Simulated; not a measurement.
# Ba3PrBr: what a guessed cell relaxes into, part 3 of 3

The task: take a trial cell of Ba3PrBr to zero force and stress.

DFT PBE, scalar-relativistic, plane waves, PAW; 4f electrons in the core of a trivalent norm-conserving potential. Earlier steps stand in the parts before.

## 4. Final relaxation

The end of the coarse run is made exact in the group found at a tolerance of 0.06 Å and reduced to its primitive cell.

Input file input.yaml:

```yaml
crystal:
  lattice:
    - [6.4845769383, 0.0, 0.0]
    - [0.0, 6.4845769383, 0.0]
    - [0.0, 0.0, 6.4845769383]
  atoms:
    - { symbol: Ba, position: [0.0, 0.5, 0.5] }
    - { symbol: Ba, position: [0.5, 0.0, 0.5] }
    - { symbol: Ba, position: [0.5, 0.5, 0.0] }
    - { symbol: Pr, position: [0.5, 0.5, 0.5] }
    - { symbol: Br, position: [0.0, 0.0, 0.0] }
basis:
  ecutwfc: 660
kpoints:
  mp_grid: { grid: [6, 6, 6] }
hamiltonian:
  xc: pbe
  pseudopotentials:
    kind: paw
    paw: { Pr: "pseudopotentials/pbe/nc/lanthanide_3plus/Pr.nc.paw" }
scf:
  occupations: { method: gaussian, width: 0.1 }
output:
  forces: true
  stress: true
  eigenvalues: true
  write_density: true
  write_potential: true
  elf: true
  volumetric_format: npy
relax:
  adjacent_minimum: "off"
  f_tol: 0.01
  max_steps: 80
  cell: { stress_tol: 0.05 }
```

On the command line:

```
> dft run input.yaml --threads 1 --pin off --max-ram 2560MiB --backend cpu --events-out ev --progress --plain --runs-dir out
```

What it wrote:

```text
Warning: RAYON_NUM_THREADS=1 ignored (pool sized by the plan → 1); use --threads N
Pr: read from a norm-conserving record beside PAW files; such a site has no one-centre terms, and under a hybrid no exact exchange with its core (scaled_semilocal), whatever hamiltonian.pseudopotentials.frozen_core_exchange says
Engine: dft, aarch64-unknown-linux-gnu
Pseudopotentials: kind: paw
Pseudopotential: Ba, paw, valence charge 10, recommended cutoff 420 eV (normal), Ba.paw
Pseudopotential: Pr, nc, valence charge 11, recommended cutoff 653.07327 eV (normal), <dir>
Pseudopotential: Br, paw, valence charge 7, recommended cutoff 420 eV (normal), Br.paw
Functional definition: PBE
  parameter kappa = 0.804
  parameter beta = 0.06672455060314922
  exchange = pbe_x(kappa = kappa, mu = beta*pi^2/3)
  correlation = pbe_c(beta = beta)
Crystal: 5 atoms, lattice volume = 272.675 Å³
Basis set: ecut = 660 eV, 10443 PW (Γ), exchange–correlation on 120×120×120 points (8 copies of the dense FFT grid, shifted against one another)
Bands: 29, of which v1, the nominal top of the filled ones, is band 24 counted from 1 (23 counted from 0)
Symmetry: 48 space group operations
Space group: Pm-3m (ITA 221), of the structure as read, at distance tolerance 6.5e-5 Å
k-points: 20 of 216
Non-local potential: Ba, projectors of the file, l = 0: 3, l = 1: 2, l = 2: 2, l = 3: 2
Non-local potential: Pr, projectors of the file, l = 0: 2, l = 1: 2, l = 2: 2, l = 3: 1
Non-local potential: Br, projectors of the file, l = 0: 2, l = 1: 2, l = 2: 2
PAW form: soft (Blöchl's): semilocal exchange-correlation on the pseudo side does not see the compensation charge
PAW one-centre angular grid: Ba, 194 points (default); XC on 64 Gauss nodes
PAW one-centre angular grid: Br, 110 points (default); XC on 64 Gauss nodes
Initial density: superposition of atomic densities (chi_scale 0.1, normalization cell, long waves kept (reshape's long-wave potential 0.05 eV rms))
Initial wavefunctions: pseudopotential atomic-orbital guess
Functional: x = pbe(κ = 0.804, μ = 0.2195149727645171), c = pbe(β = 0.06672455060314922)
SCF iter   1: F=—  HF=-21658.318737 eV  |F-HF|=—  |Δ(HF+E_count)|=         —  Δρ=1.21e-1  dr2=2.52e2  ethr=3.10e-3  ⟨swp⟩=12.9  Hψ=3912  notcnv=0
preconditioner: auto → Kerker (q_TF=auto, 2.042 Å⁻¹)  [metal: Δε(μ)=0.022 eV  Ē_g=2.692 eV  σ=0.100 eV  W_gap=0.12  n_scr=32 (ndim 8)  ℏωp=8.4 eV  f_vac=0.000  D(μ)=5.22/eV (n_scr^D=26)]
SCF iter   2: F=—  HF=-21635.432588 eV  |F-HF|=—  |Δ(HF+E_count)|=    2.29e1  Δρ=2.98e-2  dr2=5.42e0  ethr=3.10e-3  ⟨swp⟩=6.1  Hψ=2684  notcnv=0  defer=10
SCF iter   3: F=—  HF=-21634.302691 eV  |F-HF|=—  |Δ(HF+E_count)|=    1.13e0  Δρ=1.66e-2  dr2=2.54e0  ethr=3.10e-3  ⟨swp⟩=3.1  Hψ=1220  notcnv=0  defer=3
SCF iter   4: F=—  HF=-21633.720199 eV  |F-HF|=—  |Δ(HF+E_count)|=   5.82e-1  Δρ=7.06e-3  dr2=7.33e-1  ethr=3.10e-3  ⟨swp⟩=4.2  Hψ=1230  notcnv=0  defer=4
SCF iter   5: F=—  HF=-21633.634738 eV  |F-HF|=—  |Δ(HF+E_count)|=   8.55e-2  Δρ=2.76e-3  dr2=1.02e-1  ethr=1.53e-3  ⟨swp⟩=2.7  Hψ=861  notcnv=0  defer=6
SCF iter   6: F=—  HF=-21633.631137 eV  |F-HF|=—  |Δ(HF+E_count)|=   3.60e-3  Δρ=1.33e-3  dr2=1.06e-2  ethr=2.13e-4  ⟨swp⟩=2.2  Hψ=1154  notcnv=0  defer=4
SCF iter   7: F=—  HF=-21633.631645 eV  |F-HF|=—  |Δ(HF+E_count)|=   5.08e-4  Δρ=3.55e-4  dr2=7.58e-4  ethr=2.20e-5  ⟨swp⟩=2.0  Hψ=1106  notcnv=0  defer=4
SCF iter   8: F=—  HF=-21633.632085 eV  |F-HF|=—  |Δ(HF+E_count)|=   4.40e-4  Δρ=1.02e-4  dr2=3.35e-5  ethr=1.58e-6  ⟨swp⟩=2.6  Hψ=977  notcnv=0  defer=4
SCF iter   9: F=—  HF=-21633.632114 eV  |F-HF|=—  |Δ(HF+E_count)|=   2.86e-5  Δρ=4.18e-5  dr2=1.96e-5  ethr=6.98e-8  ⟨swp⟩=2.4  Hψ=1013  notcnv=0  defer=4
SCF iter  10: F=—  HF=-21633.632121 eV  |F-HF|=—  |Δ(HF+E_count)|=   7.08e-6  Δρ=1.50e-5  dr2=2.32e-6  ethr=4.08e-8  ⟨swp⟩=2.0  Hψ=732  notcnv=0  defer=4
SCF iter  11: F=-21633.632123 eV  HF=-21633.632123 eV  |F-HF|=5.19e-8  |Δ(HF+E_count)|=   2.62e-6  Δρ=5.42e-6  dr2=7.00e-8  ethr=2.08e-10  ⟨swp⟩=17.6  Hψ=6384  notcnv=0
SCF 1 converged in 11 iterations: F = -21633.632123 eV  dr2 = 7.00e-8
relax step   1: F+E_penalty+E_count = -21633.63212332 eV  Δ(F+E_penalty+E_count) = +0.000e0 eV  max|allowed force component| = 4.482e-29 eV/Å  Δτ_max = 0.0000 Å  P = -0.078 GPa  Ω = 272.675 Å³  (11 SCF iters, dr2 threshold 1.00e-7 eV, accepted)
Crystal: 5 atoms, lattice volume = 272.046 Å³
Initial density: handed on by an earlier stage of this run
Initial wavefunctions: those handed on with the density
iter 1 solved again at ethr=1.68e-6 eV; its pass at ethr=3.10e-3 eV (dr2=8.08e-4 eV) is discarded
SCF iter   1: F=—  HF=-21633.632612 eV  |F-HF|=—  |Δ(HF+E_count)|=         —  Δρ=2.23e-4  dr2=8.47e-4  ethr=1.68e-6  ⟨swp⟩=2.0  Hψ=2794  notcnv=0
preconditioner: auto → LDOS  [metal: Δε(μ)=0.037 eV  Ē_g=2.512 eV  σ=0.100 eV  W_gap=0.20  n_scr=32 (ndim 8)  ℏωp=8.4 eV  f_vac=0.048  D(μ)=6.01/eV (n_scr^D=32)  β→1.0]
SCF iter   2: F=—  HF=-21633.632467 eV  |F-HF|=—  |Δ(HF+E_count)|=   1.45e-4  Δρ=1.07e-4  dr2=5.33e-5  ethr=1.68e-6  ⟨swp⟩=2.0  Hψ=718  notcnv=0
SCF iter   3: F=—  HF=-21633.632457 eV  |F-HF|=—  |Δ(HF+E_count)|=   9.34e-6  Δρ=3.87e-5  dr2=1.03e-5  ethr=1.11e-7  ⟨swp⟩=2.0  Hψ=921  notcnv=0
SCF iter   4: F=—  HF=-21633.632389 eV  |F-HF|=—  |Δ(HF+E_count)|=   6.84e-5  Δρ=1.32e-5  dr2=2.03e-6  ethr=2.15e-8  ⟨swp⟩=2.0  Hψ=855  notcnv=0
SCF iter   5: F=—  HF=-21633.632389 eV  |F-HF|=—  |Δ(HF+E_count)|=   1.04e-7  Δρ=4.71e-6  dr2=1.14e-7  ethr=4.22e-9  ⟨swp⟩=2.4  Hψ=809  notcnv=0
SCF iter   6: F=-21633.632389 eV  HF=-21633.632389 eV  |F-HF|=5.38e-9  |Δ(HF+E_count)|=   5.45e-8  Δρ=1.13e-6  dr2=5.98e-9  ethr=3.19e-11  ⟨swp⟩=12.1  Hψ=4600  notcnv=0
SCF 2 converged in 6 iterations: F = -21633.632389 eV  dr2 = 5.98e-9
relax step   2: F+E_penalty+E_count = -21633.63238898 eV  Δ(F+E_penalty+E_count) = -2.657e-4 eV  max|allowed force component| = 5.022e-30 eV/Å  Δτ_max = 0.0000 Å  P = -0.056 GPa  Ω = 272.046 Å³  energy of the carried Pulay correction = +2.110e-6 eV  (6 SCF iters, dr2 threshold 1.53e-8 eV, accepted)
Crystal: 5 atoms, lattice volume = 270.494 Å³
Basis set: ecut = 660 eV, 10395 PW (Γ), exchange–correlation on 120×120×120 points (8 copies of the dense FFT grid, shifted against one another)
iter 1 solved again at ethr=1.03e-5 eV; its pass at ethr=3.10e-3 eV (dr2=4.96e-3 eV) is discarded
SCF iter   1: F=—  HF=-21633.633695 eV  |F-HF|=—  |Δ(HF+E_count)|=         —  Δρ=5.56e-4  dr2=5.19e-3  ethr=1.03e-5  ⟨swp⟩=2.0  Hψ=2787  notcnv=0
preconditioner: auto → LDOS  [metal: Δε(μ)=0.027 eV  Ē_g=2.514 eV  σ=0.100 eV  W_gap=0.15  n_scr=32 (ndim 8)  ℏωp=8.4 eV  f_vac=0.045  D(μ)=5.89/eV (n_scr^D=32)  β→1.0]
SCF iter   2: F=—  HF=-21633.632787 eV  |F-HF|=—  |Δ(HF+E_count)|=   9.08e-4  Δρ=2.74e-4  dr2=3.55e-4  ethr=1.03e-5  ⟨swp⟩=2.0  Hψ=718  notcnv=0
SCF iter   3: F=—  HF=-21633.632727 eV  |F-HF|=—  |Δ(HF+E_count)|=   6.02e-5  Δρ=9.68e-5  dr2=6.53e-5  ethr=7.40e-7  ⟨swp⟩=2.0  Hψ=921  notcnv=0
SCF iter   4: F=—  HF=-21633.632730 eV  |F-HF|=—  |Δ(HF+E_count)|=   3.36e-6  Δρ=3.24e-5  dr2=1.22e-5  ethr=1.36e-7  ⟨swp⟩=2.0  Hψ=852  notcnv=0
SCF iter   5: F=—  HF=-21633.632726 eV  |F-HF|=—  |Δ(HF+E_count)|=   4.51e-6  Δρ=1.13e-5  dr2=6.32e-7  ethr=2.54e-8  ⟨swp⟩=2.1  Hψ=748  notcnv=0
SCF iter   6: F=—  HF=-21633.632661 eV  |F-HF|=—  |Δ(HF+E_count)|=   6.50e-5  Δρ=2.79e-6  dr2=3.52e-8  ethr=1.32e-9  ⟨swp⟩=2.4  Hψ=1026  notcnv=0
SCF iter   7: F=-21633.632661 eV  HF=-21633.632661 eV  |F-HF|=5.71e-10  |Δ(HF+E_count)|=   5.17e-8  Δρ=5.33e-7  dr2=2.09e-9  ethr=1.62e-11  ⟨swp⟩=12.4  Hψ=4526  notcnv=0
SCF 3 converged in 7 iterations: F = -21633.632661 eV  dr2 = 2.09e-9
relax step   3: F+E_penalty+E_count = -21633.63266083 eV  Δ(F+E_penalty+E_count) = -2.719e-4 eV  max|allowed force component| = 2.426e-30 eV/Å  Δτ_max = 0.0000 Å  P = +0.001 GPa  Ω = 270.494 Å³  energy of the carried Pulay correction = +7.334e-6 eV  (7 SCF iters, dr2 threshold 7.79e-9 eV, accepted)
Initial wavefunctions: pseudopotential atomic-orbital guess (no wavefunctions were taken with the density)
iter 1 solved again at ethr=7.44e-7 eV; its pass at ethr=3.10e-3 eV (dr2=3.57e-4 eV) is discarded
SCF iter   1: F=—  HF=-21633.632718 eV  |F-HF|=—  |Δ(HF+E_count)|=         —  Δρ=1.60e-6  dr2=7.79e-9  ethr=7.44e-7  ⟨swp⟩=4.5  Hψ=5227  notcnv=0
eigensolver tolerance schedule: the retry pair's looser diagonalisation over-reported the residual by 45881.56 of it (diagonalisation noise at an unbounded share of the residual, at the tolerance the schedule requests for it); recorded, not acted on — ethr = c·dr2/N_el stays at c = 1.0e-1
preconditioner: auto → LDOS  [metal: Δε(μ)=0.043 eV  Ē_g=2.530 eV  σ=0.100 eV  W_gap=0.24  n_scr=32 (ndim 8)  ℏωp=8.4 eV  f_vac=0.047  D(μ)=5.99/eV (n_scr^D=32)  β→1.0]
SCF iter   2: F=—  HF=-21633.632653 eV  |F-HF|=—  |Δ(HF+E_count)|=   6.50e-5  Δρ=1.26e-6  dr2=1.20e-8  ethr=1.62e-11  ⟨swp⟩=4.8  Hψ=1742  notcnv=0
SCF iter   3: F=—  HF=-21633.632653 eV  |F-HF|=—  |Δ(HF+E_count)|=   1.51e-9  Δρ=6.40e-7  dr2=2.88e-9  ethr=1.62e-11  ⟨swp⟩=2.0  Hψ=662  notcnv=0
SCF iter   4: F=—  HF=-21633.632653 eV  |F-HF|=—  |Δ(HF+E_count)|=  1.64e-10  Δρ=2.66e-7  dr2=5.15e-10  ethr=5.99e-12  ⟨swp⟩=1.9  Hψ=620  notcnv=0
SCF iter   5: F=-21633.632653 eV  HF=-21633.632653 eV  |F-HF|=1.09e-11  |Δ(HF+E_count)|=  1.82e-11  Δρ=5.83e-8  dr2=1.46e-11  ethr=1.00e-12  ⟨swp⟩=6.9  Hψ=3557  notcnv=0
SCF 4 converged in 5 iterations: F = -21633.632653 eV  dr2 = 1.46e-11
relax step   4: F+E_penalty+E_count = -21633.63265301 eV  Δ(F+E_penalty+E_count) = +7.817e-6 eV  max|allowed force component| = 5.509e-30 eV/Å  Δτ_max = 0.0000 Å  P = +0.001 GPa  Ω = 270.494 Å³  stress off target by 1.12e-3 GPa  SCF on the basis re-selected at this cell (its energy is not comparable with the rows above)  (5 SCF iters)
basis re-selected at this cell: Δ(F+E_penalty+E_count) = +7.817e-6 eV, ΔP = +0.000 GPa vs the last step (what re-selecting the basis moved, of the pressure what is left beyond the Pulay correction that the steps carried, after the strain that the cell walked since its last selection, with what the two solves' SCF thresholds leave and, on support functions, any second-order correction that the steps lacked; it is no measure of the basis error at this ecutwfc). This SCF's stress stands 1.12e-3 GPa from its target on what of the cell is left free (relax.cell.stress_tol is 5.00e-2 GPa) and its largest allowed force component is 5.51e-30 eV/Å (relax.f_tol is 1.00e-2 eV/Å): within both
SCF converged after 5 iterations
Free energy (F): -21633.632653 eV
Harris-Foulkes:  -21633.632653 eV  (|F-HF|=1.09e-11)
Internal energy: -21633.602717 eV  (E = F + TS)
E sigma→0 (E₀):  -21633.617685 eV
Entropy (-TS):   -0.029936 eV (-5.987 meV/atom)
Fermi energy:    5.809355 eV
--- Per-component energies (eV) ---
  E_band       = -380.893164
  E_kinetic    = 877.563682
  E_local      = -2312.323032  (includes V_loc(G=0)·N_el)
  E_nonlocal   = 304.493038
  E_hartree    = 776.353640
  E_xc         = -1001.042449
  E_vxc        = -684.151719  (∫ρ·V_xc dr)
  E_paw        = -17924.611122  (= ΣΔE_a)
  E_vpaw       = -119.182340  (= ΣTr[D̂ρ^β])
  E_aug_tail   = -0.000001  (compensation charges beyond the density's cutoff)
  E_ewald      = -2354.036474
  E_smearing   = -0.029936  (= −TS)
  E_closure    = 0.000000  (closes the sum)
  Σ components = -21633.632653   (vs F -21633.632653, Δ=0.00e0)
--- Forces (eV/Å), atoms counted from 1 ---
  atom   1  Ba     0.00000000     0.00000000    -0.00000000
  atom   2  Ba    -0.00000000    -0.00000000     0.00000000
  atom   3  Ba    -0.00000000    -0.00000000     0.00000000
  atom   4  Pr     0.00000000     0.00000000     0.00000000
  atom   5  Br     0.00000000     0.00000000    -0.00000000
  max |Σ_I F_I| component: 9.01e-30 eV/Å
--- Stress (GPa, compression-positive) ---
        0.001119      -0.000000      -0.000000
       -0.000000       0.001119       0.000000
       -0.000000       0.000000       0.001119
  P = ⅓ Tr σ = 0.0011 GPa (0.011 kbar)
--- Band table (eV; the first three rows and the last of 20) ---
  k-point 0: bands = ["-30.2019", "-22.9640", "-22.9491", "-22.9491", "-12.5568", "-12.5568", "-12.5568", "-9.1502", "-8.1857", "-8.1857", "-8.1857", "-8.1548", "-8.1548", "-8.1548", "-7.8760", "-7.8760", "-7.8760", "2.6278", "2.6278", "2.6278", "3.8456", "4.6454", "4.6454", "4.6454", "5.5258", "5.5258", "6.1266", "6.3813", "6.3813"]
  k-point 1: bands = ["-30.2017", "-22.9642", "-22.9518", "-22.9491", "-12.5560", "-12.5560", "-12.5048", "-9.1515", "-8.1856", "-8.1851", "-8.1851", "-8.1582", "-8.1582", "-8.1558", "-7.9840", "-7.8770", "-7.8770", "2.5552", "2.6168", "2.6168", "4.0531", "4.6636", "4.7947", "4.7947", "5.5659", "5.6762", "6.2662", "6.4790", "6.5104"]
  k-point 2: bands = ["-30.2013", "-22.9648", "-22.9569", "-22.9491", "-12.5543", "-12.5543", "-12.3948", "-9.1541", "-8.2215", "-8.1834", "-8.1834", "-8.1659", "-8.1656", "-8.1656", "-8.1576", "-7.8788", "-7.8788", "2.4366", "2.5958", "2.5958", "4.4749", "4.7017", "5.1772", "5.1772", "5.6353", "5.7799", "6.6212", "6.7735", "7.0523"]
  k-point 19: bands = ["-30.1992", "-22.9654", "-22.9654", "-22.9654", "-12.3298", "-12.3298", "-12.3298", "-9.1482", "-8.4533", "-8.2971", "-8.2971", "-8.2971", "-8.2544", "-8.2544", "-8.0687", "-8.0687", "-8.0687", "2.5612", "2.5612", "2.5612", "5.6461", "5.6461", "5.6461", "6.3965", "6.5753", "6.5753", "6.5753", "7.3794", "7.3794"]
--- Relaxed structure (3 steps of the walk, 3 accepted, 1 SCFs on fresh bases) ---
  F+E_penalty+E_count = -21633.63265301 eV   max|allowed force component| = 5.509e-30 eV/Å   (the final SCF, on the basis selected at the relaxed cell)
  cell:  # Å, volume = 270.4944 Å³
    - [6.467246817572099, -1.0030885127016853e-36, -6.419766481290786e-35]
    - [-1.0030885127016853e-36, 6.467246817572099, 8.024708101613482e-36]
    - [-6.419766481290786e-35, 8.024708101613482e-36, 6.467246817572099]
  atoms:
    - { symbol: Ba, position: [-4.640650569441698e-38, 0.5, 0.5] }
    - { symbol: Ba, position: [0.5, -1.7402439494042673e-38, 0.5] }
    - { symbol: Ba, position: [0.5, 0.5, -7.203100893698467e-48] }
    - { symbol: Pr, position: [0.5, 0.5, 0.5] }
    - { symbol: Br, position: [-4.331273816370457e-37, 7.444376881492917e-38, 6.767615353622075e-38] }
```

It took 81 s on 1 thread of Arm Neoverse V2, shared host; peak memory 0.72 GiB.

The steps of the relaxation:

| step | energy from step 1 (eV/cell) | largest force component (eV/Å) | pressure (GPa) | volume (Å³) |
| --- | --- | --- | --- | --- |
| 1 | 0.0000 | 0.0000 | -0.08 | 272.67 |
| 2 | -0.0003 | 0.0000 | -0.06 | 272.05 |
| 3 | -0.0005 | 0.0000 | 0.00 | 270.49 |
| 4 | -0.0005 | 0.0000 | 0.00 | 270.49 |

Step 1 is the start. Step 4 repeats the geometry before it on a plane-wave basis chosen anew for that cell, so its energy need not be comparable with the rows above.

|  | before | after | change |
| --- | --- | --- | --- |
| a (Å) | 6.485 | 6.467 | -0.3 % |
| b (Å) | 6.485 | 6.467 | -0.3 % |
| c (Å) | 6.485 | 6.467 | -0.3 % |
| volume (Å³/atom) | 54.53 | 54.10 | -0.8 % |
| shortest distance (Å) | 3.242 | 3.234 | -0.3 % |
| space group (0.01 Å) | Pm-3m | Pm-3m | same |

Forces and stress were held to the start's 48 operations: a distortion of lower symmetry was not tested.

Density in a lattice plane of the grid's cell (edges 6.47 and 6.47 Å, at 0.500 of the third edge), which holds Ba and Pr.

Values in e/Å³, 12 rows by 12 columns:
```
0.01 0.01 0.01 0.05 0.36 1.26 1.24 1.26 0.36 0.05 0.01 0.01
0.01 0.01 0.02 0.05 0.14 0.41 0.61 0.41 0.14 0.05 0.02 0.01
0.06 0.05 0.05 0.06 0.10 0.14 0.15 0.14 0.10 0.06 0.05 0.05
0.57 0.36 0.14 0.10 0.15 0.36 0.54 0.36 0.15 0.10 0.14 0.36
1.25 1.26 0.41 0.14 0.36 1.67 1.77 1.67 0.36 0.14 0.41 1.26
0.29 1.24 0.61 0.15 0.54 1.77 0.26 1.77 0.54 0.15 0.61 1.24
1.25 1.26 0.41 0.14 0.36 1.67 1.77 1.67 0.36 0.14 0.41 1.26
0.57 0.36 0.14 0.10 0.15 0.36 0.54 0.36 0.15 0.10 0.14 0.36
0.06 0.05 0.05 0.06 0.10 0.14 0.15 0.14 0.10 0.06 0.05 0.05
0.01 0.01 0.02 0.05 0.14 0.41 0.61 0.41 0.14 0.05 0.02 0.01
0.01 0.01 0.01 0.05 0.36 1.26 1.24 1.26 0.36 0.05 0.01 0.01
0.00 0.01 0.01 0.06 0.57 1.25 0.29 1.25 0.57 0.06 0.01 0.01
```
Columns run along the first of these edges and rows up along the second, over one cell in 12 and 12 even steps from the bottom left corner. Atoms in the plane (fractional): Ba at (1.00, 0.50), Ba at (0.50, 1.00), Pr at (0.50, 0.50).

ELF in the same plane.

Ten even steps from ' ' (0.00) to '@' (0.86):
```
            ..==@@@@%%--..--%%@@@@==..          
            ..--##@@@@@@%%@@@@@@##--..          
        ......::--**%%%%@@%%%%**--::......      
        ::----::::::----------::::::----::      
........::--====--::....  ....::--====--::......
****==::::::==--::::..........::::--==::::::==**
@@@@%%**--::::::::==**######**==::::::::--**%%@@
%%@@@@@@++::....--##@@@@@@@@@@##--....::++@@@@@@
..--%%@@##::....++@@@@++::++@@@@++....::##@@%%--
    **@@##::  ..++@@%%..  ..%%@@++..  ::##@@**  
..--%%@@##::....++@@@@++::++@@@@++....::##@@%%--
%%@@@@@@++::....--##@@@@@@@@@@##--....::++@@@@@@
@@@@%%**--::::::::==**######**==::::::::--**%%@@
****==::::::==--::::..........::::--==::::::==**
........::--====--::....  ....::--====--::......
        ::----::::::----------::::::----::      
        ......::--**%%%%@@%%%%**--::......      
            ..--##@@@@@@%%@@@@@@##--..          
            ..==@@@@%%--..--%%@@@@==..          
            ..++@@@@**      **@@@@++..          
```
Columns run along the first of these edges and rows up along the second, over one cell in 24 and 20 even steps from the bottom left corner. Atoms in the plane (fractional): Ba at (1.00, 0.50), Ba at (0.50, 1.00), Pr at (0.50, 0.50).

Both are smooth fields of the valence electrons: close to the nuclei they are not physical.

Outside the cores ELF peaks at 0.88 in the shell around Br, 0.9 Å from Br; 0.56 between the atoms, 2.3 Å from Pr.

## 5. Outcome

This closing draws on all 3 parts. Changes of volume or cell count from the first structure of part 1.

```
                              quantity                                                                      value
symmetry at the end (tolerance 0.05 Å)                                                space group Pm-3m (No. 221)
                     conventional cell  a = 6.467 Å, b = 6.467 Å, c = 6.467 Å, α = 90.00°, β = 90.00°, γ = 90.00°
                                volume                                                              54.10 Å³/atom
              energy over the elements                                                              +0.15 eV/atom
                       gap on the mesh                                                               none (metal)
```

The space group Pm-3m (No. 221) is kept, and the volume per atom grows by 47.5 % from the first guess. The formation energy is positive, so the separate elements lie lower. No finished test with a distortion of lower symmetry is shown, so the end may be a saddle point. The runs treat Pr without spin-orbit coupling. The lanthanide's 4f electrons sit in the core of its potential, so it is trivalent by construction and shows no f bands or moments.
